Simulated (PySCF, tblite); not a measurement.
# C₈H₁₃NO: deprotonation, part 2 of 4

tblite 0.8.0 and PySCF 2.14.0. Atoms count from 0.

## (8) Optimising the geometry with GFN2-xTB

This step treats C₈H₁₂NO−, `C=C([O-])N[C@@]12CCC[C@@H]1C2`.

What the job is given:

```
{"job": {"kind": "relax", "xc": "GFN2-xTB", "basis": "xTB"}, "charge": -1, "multiplicity": 1}
C      3.243700     1.411800     0.119900
C      1.817400     1.010200    -0.310000
O      1.295300     1.390100    -1.284900
N      1.252100     0.143600     0.561900
C     -0.081700    -0.361100     0.450300
C     -1.218100     0.516200     0.952200
C     -2.461200     0.006000     0.237500
C     -1.957800    -0.568300    -1.081600
C     -0.546500    -1.043500    -0.814600
C     -0.322600    -1.843600     0.437900
H      3.857200     0.539700     0.236100
H      3.181300     1.950000     1.069600
H      1.744800    -0.125900     1.435800
H     -1.295300     0.473600     2.038600
H     -1.005500     1.565600     0.669500
H     -2.941500    -0.778900     0.865400
H     -3.192600     0.798100     0.102900
H     -1.941900     0.190200    -1.852800
H     -2.613800    -1.378700    -1.432600
H      0.111000    -1.169200    -1.649300
H     -1.158300    -2.230200     0.985400
H      0.558600    -2.469700     0.444300
```

The log of the run:

```text
step      E/eV     max force
  0    -825.24288    6.734
  1    -825.43874    4.708
  2    -825.67276    1.321
  3    -825.70280    0.801
  4    -825.71758    0.474
  5    -825.73594    0.162
  6    -825.73772    0.144
  7    -825.74407    0.178
  8    -825.74774    0.229
  9    -825.76254    0.427
 10    -825.78382    0.753
 11    -825.82023    0.807
 12    -825.95887    1.469
 13    -825.95055    2.964
 14    -826.15571    1.067
 15    -826.24349    1.205
 16    -826.34536    2.353
 17    -826.45747    2.134
 18    -826.59982    1.364
 19    -826.78978    1.018
 20    -826.90975    0.899
 21    -826.99090    0.833
 22    -827.02239    1.136
 23    -827.07271    0.702
 24    -827.10499    0.451
 25    -827.12926    0.331
 26    -827.14527    0.266
 27    -827.16457    0.226
 28    -827.17485    0.215
 29    -827.18093    0.205
 30    -827.18463    0.132
 31    -827.18672    0.087
 32    -827.18822    0.076
 33    -827.18989    0.112
 34    -827.19227    0.124
 35    -827.19467    0.111
 36    -827.19654    0.100
 37    -827.19769    0.077
 38    -827.19875    0.074
 39    -827.20016    0.087
 40    -827.20185    0.111
 41    -827.20330    0.098
 42    -827.20435    0.066
 43    -827.20524    0.060
 44    -827.20621    0.066
 45    -827.20720    0.078
 46    -827.20806    0.074
 47    -827.20883    0.056
 48    -827.20963    0.071
 49    -827.21040    0.073
 50    -827.21098    0.054
 51    -827.21139    0.043
 52    -827.21175    0.047
 53    -827.21211    0.040
 54    -827.21245    0.034
 55    -827.21274    0.035
 56    -827.21303    0.041
 57    -827.21333    0.040
 58    -827.21364    0.035
 59    -827.21392    0.040
 60    -827.21420    0.050
 61    -827.21454    0.055
 62    -827.21497    0.049
 63    -827.21541    0.038
 64    -827.21576    0.037
 65    -827.21606    0.046
 66    -827.21636    0.049
 67    -827.21667    0.040
 68    -827.21690    0.024
 69    -827.21705    0.025
 70    -827.21717    0.024
 71    -827.21728    0.023
 72    -827.21739    0.020
 73    -827.21749    0.023
 74    -827.21757    0.022
 75    -827.21766    0.021
 76    -827.21777    0.021
 77    -827.21787    0.020
 78    -827.21795    0.024
 79    -827.21804    0.021
 80    -827.21813    0.020
 81    -827.21823    0.018
 82    -827.21832    0.015
 83    -827.21838    0.016
 84    -827.21843    0.015
 85    -827.21849    0.016
 86    -827.21856    0.015
 87    -827.21862    0.016
 88    -827.21868    0.015
 89    -827.21874    0.017
 90    -827.21881    0.018
 91    -827.21890    0.020
 92    -827.21900    0.024
 93    -827.21913    0.023
 94    -827.21927    0.025
 95    -827.21941    0.028
 96    -827.21955    0.026
 97    -827.21970    0.027
 98    -827.21987    0.034
 99    -827.22007    0.034
100    -827.22025    0.025
101    -827.22038    0.023
102    -827.22047    0.019
103    -827.22054    0.017
104    -827.22061    0.014
105    -827.22066    0.024
106    -827.22068    0.011
107    -827.22069    0.010
108    -827.22071    0.007
```

Along the way: (not every step is listed)

```tsv
step	energy from step 0 (eV)	largest force (eV/Å)
0	0.0000	6.7342
1	-0.1959	4.7079
2	-0.4299	1.3210
3	-0.4599	0.8008
4	-0.4747	0.4740
5	-0.4931	0.1623
6	-0.4948	0.1444
7	-0.5012	0.1778
8	-0.5049	0.2287
17	-1.2146	2.1343
26	-1.9024	0.2657
35	-1.9518	0.1114
44	-1.9633	0.0662
53	-1.9692	0.0402
62	-1.9721	0.0488
71	-1.9744	0.0230
80	-1.9752	0.0196
89	-1.9759	0.0171
98	-1.9770	0.0337
103	-1.9777	0.0174
104	-1.9777	0.0143
105	-1.9778	0.0242
106	-1.9778	0.0110
107	-1.9778	0.0097
108	-1.9778	0.0071
```

Close pairs (by a distance rule), those that changed most:

```tsv
bond	before (Å)	after (Å)	change (Å)
C0–C1	1.543	1.357	-0.186
C1–N3	1.353	1.478	+0.125
C1–O2	1.169	1.256	+0.087
N3–H12	1.039	1.015	-0.024
C6–H15	1.114	1.094	-0.020
N3–C4	1.430	1.414	-0.016
C5–H14	1.107	1.091	-0.016
C0–H11	1.093	1.078	-0.015
```

The final coordinates are the input of the step that follows.

## (9) Infrared spectrum with GFN2-xTB

What the job is given:

```
{"job": {"kind": "ir", "xc": "GFN2-xTB", "basis": "xTB"}, "charge": -1, "multiplicity": 1}
C      2.997563     1.512885     0.439938
C      1.817834     1.097819    -0.086480
O      1.077109     1.674938    -0.920488
N      1.374638    -0.223324     0.405348
C     -0.005756    -0.524309     0.347153
C     -1.035107     0.468374     0.891417
C     -2.367470     0.074627     0.251061
C     -1.993533    -0.570142    -1.091101
C     -0.623973    -1.165526    -0.866629
C     -0.417697    -1.974001     0.385210
H      3.551484     0.917937     1.153770
H      3.461743     2.424768     0.101017
H      1.772153    -0.411421     1.319689
H     -1.080896     0.473369     1.984678
H     -0.713844     1.450013     0.538533
H     -2.896682    -0.646489     0.880985
H     -3.025388     0.935274     0.114549
H     -1.912439     0.197267    -1.862463
H     -2.736756    -1.310030    -1.409933
H     -0.024238    -1.396093    -1.733817
H     -1.274874    -2.276970     0.970497
H      0.380699    -2.703061     0.368424
```

The log of the run:

```text
mode    cm-1     km/mol
  1      27.2      5.46
  2      57.6      1.09
  3     116.2     11.92
  4     214.4      4.78
  5     221.2      0.55
  6     328.5      4.12
  7     346.2      0.55
  8     397.9      0.30
  9     418.4      7.29
 10     468.8     39.72
 11     511.5     53.00
 12     546.4     29.45
 13     609.0      5.50
 14     621.5      1.79
 15     650.1     20.40
 16     689.1     81.12
 17     778.2     15.71
 18     827.6     11.50
 19     839.6      9.39
 20     870.7     13.66
 21     895.6      0.31
 22     926.3     24.47
 23     956.1      3.82
 24     986.5      5.06
 25    1011.2      2.13
 26    1023.5      1.48
 27    1026.5     29.74
 28    1035.6      0.88
 29    1066.9      6.43
 30    1097.6      7.66
 31    1129.4      4.10
 32    1150.7      0.18
 33    1178.6      0.79
 34    1217.2     62.35
 35    1226.6     97.54
 36    1251.0    117.83
 37    1265.2      8.20
 38    1301.9     29.11
 39    1311.8     25.52
 40    1314.3     61.88
 41    1322.1     61.32
 42    1396.7     38.50
 43    1453.1     62.76
 44    1461.6      6.56
 45    1470.7     19.51
 46    1479.5      6.79
 47    1514.7      0.42
 48    1731.1    517.96
 49    2904.5    104.31
 50    2926.7     86.57
 51    2937.2    102.40
 52    2968.0     90.94
 53    2985.5     27.35
 54    2988.7     34.92
 55    3008.6    158.65
 56    3051.3     72.40
 57    3066.3     40.77
 58    3074.2    168.38
 59    3084.6     80.92
 60    3344.2     41.95
ZPE 478.997  H(298)-E 507.013  G(298)-E 388.929 kJ/mol  S 396.05 J/(mol K)
```

The strongest bands and the atoms that carry them (share of the mass-weighted mode):

```tsv
cm⁻¹	km/mol	atoms
1227	97.5	H14 16 %, C1 14 %, C4 13 %
1251	117.8	C4 21 %, C1 17 %, H19 12 %
1731	518.0	C1 65 %, C0 19 %, O2 12 %
2904	104.3	H18 86 %
2937	102.4	H13 45 %, H15 33 %, H16 11 %
2968	90.9	H16 74 %, H15 18 %
3009	158.7	H10 92 %
3074	168.4	H11 92 %
```

## (10) Single point (C₈H₁₂NO−, C=C([O-])N[C@@]12CCC[C@@H]1C2): M06-2X/ma-def2-SVP

Geometry: GFN2-xTB.

Settings changed since step 9:

```diff
@@ -1,2 +1,2 @@
-{"job": {"kind": "ir", "xc": "GFN2-xTB", "basis": "xTB"}, "charge": -1, "multiplicity": 1}
+{"job": {"kind": "sp", "xc": "M06-2X", "basis": "ma-def2-SVP", "grid": 3}, "charge": -1, "multiplicity": 1}
 C      2.997563     1.512885     0.439938
```

The log of the run:

```text
coarse grid: 81408 points
cycle   1  E = -441.3548650072  dE =  2.111e+00  |g| = 8.383e-01  |ddm| = 8.849e+00
cycle   2  E = -441.1600973660  dE =  1.948e-01  |g| = 1.311e+00  |ddm| = 7.489e+01
cycle   3  E = -441.5207612693  dE = -3.607e-01  |g| = 1.791e-01  |ddm| = 7.278e+01
cycle   4  E = -441.5271469412  dE = -6.386e-03  |g| = 7.318e-02  |ddm| = 8.706e-01
cycle   5  E = -441.5285162613  dE = -1.369e-03  |g| = 8.095e-03  |ddm| = 6.585e-01
cycle   6  E = -441.5285335585  dE = -1.730e-05  |g| = 4.969e-03  |ddm| = 1.420e-01
cycle   7  E = -441.5285401463  dE = -6.588e-06  |g| = 1.188e-03  |ddm| = 5.009e-02
final grid: 258624 points
cycle   8  E = -441.5277033166  dE = -5.896e-06  |g| = 2.146e-03  |ddm| = 5.353e-02
cycle   9  E = -441.5277031078  dE =  2.088e-07  |g| = 2.547e-03  |ddm| = 1.451e-02
cycle  10  E = -441.5277045062  dE = -1.398e-06  |g| = 2.807e-04  |ddm| = 8.198e-03
cycle  11  E = -441.5277045227  dE = -1.647e-08  |g| = 1.370e-04  |ddm| = 1.275e-03
cycle  12  E = -441.5277045271  dE = -4.381e-09  |g| = 4.174e-05  |ddm| = 9.127e-04
converged SCF energy = -441.5277045271
```

Wall time 48 s (1 thread of Intel Xeon Platinum 8559C, shared host); peak memory 0.77 GiB.

## (11) Geometry optimisation with GFN2-xTB

This step treats C8H12NO−, `CC(=O)N[C@@]12CCC[C-]1C2`.

What the job is given:

```
{"job": {"kind": "relax", "xc": "GFN2-xTB", "basis": "xTB"}, "charge": -1, "multiplicity": 1}
C      3.243700     1.411800     0.119900
C      1.817400     1.010200    -0.310000
O      1.295300     1.390100    -1.284900
N      1.252100     0.143600     0.561900
C     -0.081700    -0.361100     0.450300
C     -1.218100     0.516200     0.952200
C     -2.461200     0.006000     0.237500
C     -1.957800    -0.568300    -1.081600
C     -0.546500    -1.043500    -0.814600
C     -0.322600    -1.843600     0.437900
H      3.638200     2.062900    -0.645400
H      3.855600     0.537000     0.242900
H      3.178600     1.959100     1.086400
H      1.763400    -0.130200     1.410300
H     -1.310200     0.492400     2.047900
H     -1.004400     1.550600     0.690000
H     -2.933900    -0.774600     0.847400
H     -3.197300     0.780500     0.096400
H     -1.940400     0.207500    -1.841000
H     -2.602400    -1.381700    -1.432100
H     -1.158300    -2.230200     0.985400
H      0.558600    -2.469700     0.444300
```

The log of the run:

```text
step      E/eV     max force
  0    -825.60135    3.886
  1    -825.68223    4.188
  2    -825.84774    1.105
  3    -825.88807    0.698
  4    -825.90278    0.435
  5    -825.91151    0.193
  6    -825.91591    0.186
  7    -825.92263    0.221
  8    -825.92731    0.241
  9    -825.93356    0.264
 10    -825.94025    0.209
 11    -825.94772    0.184
 12    -825.95455    0.177
 13    -825.96075    0.163
 14    -825.96642    0.185
 15    -825.97156    0.143
 16    -825.97616    0.162
 17    -825.98068    0.170
 18    -825.98510    0.163
 19    -825.98898    0.120
 20    -825.99230    0.101
 21    -825.99529    0.101
 22    -825.99826    0.126
 23    -826.00183    0.141
 24    -826.00665    0.167
 25    -826.01279    0.189
 26    -826.01925    0.175
 27    -826.02490    0.165
 28    -826.02943    0.169
 29    -826.03353    0.151
 30    -826.03835    0.237
 31    -826.04343    0.256
 32    -826.04909    0.369
 33    -826.05582    0.305
 34    -826.06240    0.208
 35    -826.06641    0.148
 36    -826.07443    0.192
 37    -826.08181    0.203
 38    -826.08853    0.191
 39    -826.09536    0.292
 40    -826.09389    0.450
 41    -826.10276    0.345
 42    -826.10565    0.218
 43    -826.11074    0.154
 44    -826.11767    0.143
 45    -826.12386    0.230
 46    -826.13002    0.183
 47    -826.13601    0.233
 48    -826.14207    0.279
 49    -826.14487    0.412
 50    -826.14929    0.105
 51    -826.15151    0.093
 52    -826.15385    0.098
 53    -826.15563    0.107
 54    -826.15760    0.115
 55    -826.15955    0.116
 56    -826.16176    0.159
 57    -826.16389    0.153
 58    -826.16596    0.096
 59    -826.16841    0.091
 60    -826.17060    0.104
 61    -826.17426    0.158
 62    -826.17684    0.268
 63    -826.17991    0.150
 64    -826.18176    0.093
 65    -826.18457    0.098
 66    -826.18594    0.094
 67    -826.18777    0.083
 68    -826.18887    0.080
 69    -826.18999    0.078
 70    -826.19106    0.073
 71    -826.19204    0.077
 72    -826.19292    0.067
 73    -826.19353    0.067
 74    -826.19422    0.068
 75    -826.19495    0.072
 76    -826.19600    0.089
 77    -826.19743    0.103
 78    -826.19913    0.088
 79    -826.20087    0.152
 80    -826.20275    0.119
 81    -826.20460    0.350
 82    -826.20787    0.225
 83    -826.21258    0.143
 84    -826.21495    0.190
 85    -826.21814    0.177
 86    -826.22113    0.179
 87    -826.22437    0.109
 88    -826.22455    0.464
 89    -826.22715    0.205
 90    -826.22892    0.086
 91    -826.23173    0.113
 92    -826.23439    0.233
 93    -826.23578    0.124
 94    -826.23744    0.136
 95    -826.23906    0.090
 96    -826.24029    0.118
 97    -826.24118    0.066
 98    -826.24181    0.184
 99    -826.24272    0.082
100    -826.24341    0.059
101    -826.24424    0.085
102    -826.24468    0.082
103    -826.24551    0.097
104    -826.24608    0.081
105    -826.24668    0.077
106    -826.24726    0.046
107    -826.24787    0.082
108    -826.24836    0.082
109    -826.24888    0.060
110    -826.24948    0.060
111    -826.25023    0.049
112    -826.25082    0.054
113    -826.25141    0.061
114    -826.25179    0.056
115    -826.25219    0.059
116    -826.25273    0.057
117    -826.25351    0.080
118    -826.25448    0.078
119    -826.25519    0.178
120    -826.25619    0.057
121    -826.25678    0.048
122    -826.25757    0.036
123    -826.25804    0.053
124    -826.25888    0.052
125    -826.25958    0.105
126    -826.26010    0.062
127    -826.26064    0.074
128    -826.26114    0.049
129    -826.26160    0.042
130    -826.26183    0.030
131    -826.26205    0.027
132    -826.26220    0.024
133    -826.26235    0.025
134    -826.26250    0.024
135    -826.26263    0.032
136    -826.26275    0.040
137    -826.26284    0.040
138    -826.26293    0.036
139    -826.26303    0.025
140    -826.26316    0.024
141    -826.26330    0.027
142    -826.26345    0.028
143    -826.26358    0.025
144    -826.26372    0.038
145    -826.26386    0.035
146    -826.26401    0.030
147    -826.26417    0.030
148    -826.26435    0.027
149    -826.26454    0.027
150    -826.26473    0.027
151    -826.26493    0.030
152    -826.26514    0.034
153    -826.26536    0.037
154    -826.26560    0.042
155    -826.26582    0.029
156    -826.26603    0.027
157    -826.26623    0.026
158    -826.26642    0.027
159    -826.26656    0.023
160    -826.26664    0.016
161    -826.26670    0.016
162    -826.26674    0.014
163    -826.26679    0.018
164    -826.26685    0.021
165    -826.26690    0.015
166    -826.26696    0.023
167    -826.26703    0.021
168    -826.26709    0.024
169    -826.26716    0.024
170    -826.26724    0.016
171    -826.26734    0.020
172    -826.26746    0.023
173    -826.26763    0.038
174    -826.26783    0.039
175    -826.26806    0.040
176    -826.26834    0.047
177    -826.26865    0.052
178    -826.26892    0.075
179    -826.26952    0.062
180    -826.27031    0.070
181    -826.27105    0.086
182    -826.27176    0.055
183    -826.27186    0.141
184    -826.27270    0.045
185    -826.27313    0.043
186    -826.27455    0.095
187    -826.27536    0.067
188    -826.27656    0.087
189    -826.27736    0.045
190    -826.27791    0.104
191    -826.27851    0.079
192    -826.27901    0.059
193    -826.27924    0.064
194    -826.27952    0.040
195    -826.27983    0.052
196    -826.28004    0.028
197    -826.28031    0.035
198    -826.28059    0.036
199    -826.28077    0.032
200    -826.28101    0.029
201    -826.28120    0.032
202    -826.28132    0.048
203    -826.28141    0.029
204    -826.28153    0.024
205    -826.28168    0.035
206    -826.28181    0.044
207    -826.28204    0.043
208    -826.28226    0.035
209    -826.28241    0.018
210    -826.28240    0.047
211    -826.28252    0.014
212    -826.28256    0.011
213    -826.28263    0.014
214    -826.28265    0.014
215    -826.28267    0.008
```

Relaxation path: (not every step is listed)

```tsv
step	energy from step 0 (eV)	largest force (eV/Å)
0	0.0000	3.8863
1	-0.0809	4.1876
2	-0.2464	1.1052
3	-0.2867	0.6982
4	-0.3014	0.4354
5	-0.3102	0.1931
6	-0.3146	0.1863
7	-0.3213	0.2215
8	-0.3260	0.2411
28	-0.4281	0.1692
48	-0.5407	0.2792
68	-0.5875	0.0797
88	-0.6232	0.4638
108	-0.6470	0.0821
128	-0.6598	0.0489
148	-0.6630	0.0269
168	-0.6657	0.0243
188	-0.6752	0.0865
208	-0.6809	0.0350
210	-0.6811	0.0474
211	-0.6812	0.0137
212	-0.6812	0.0108
213	-0.6813	0.0142
214	-0.6813	0.0139
215	-0.6813	0.0082
```

Close pairs (by a distance rule), those that changed most:

```tsv
bond	before (Å)	after (Å)	change (Å)
C1–O2	1.169	1.227	+0.058
C7–C8	1.513	1.541	+0.028
C0–H12	1.113	1.087	-0.025
C6–C7	1.524	1.549	+0.024
C8–C9	1.503	1.527	+0.024
C9–H20	1.071	1.093	+0.022
C1–N3	1.353	1.333	-0.020
C6–H17	1.078	1.096	+0.018
```

The end geometry stands in the next job.

(Part 2 of 4 ends here.)
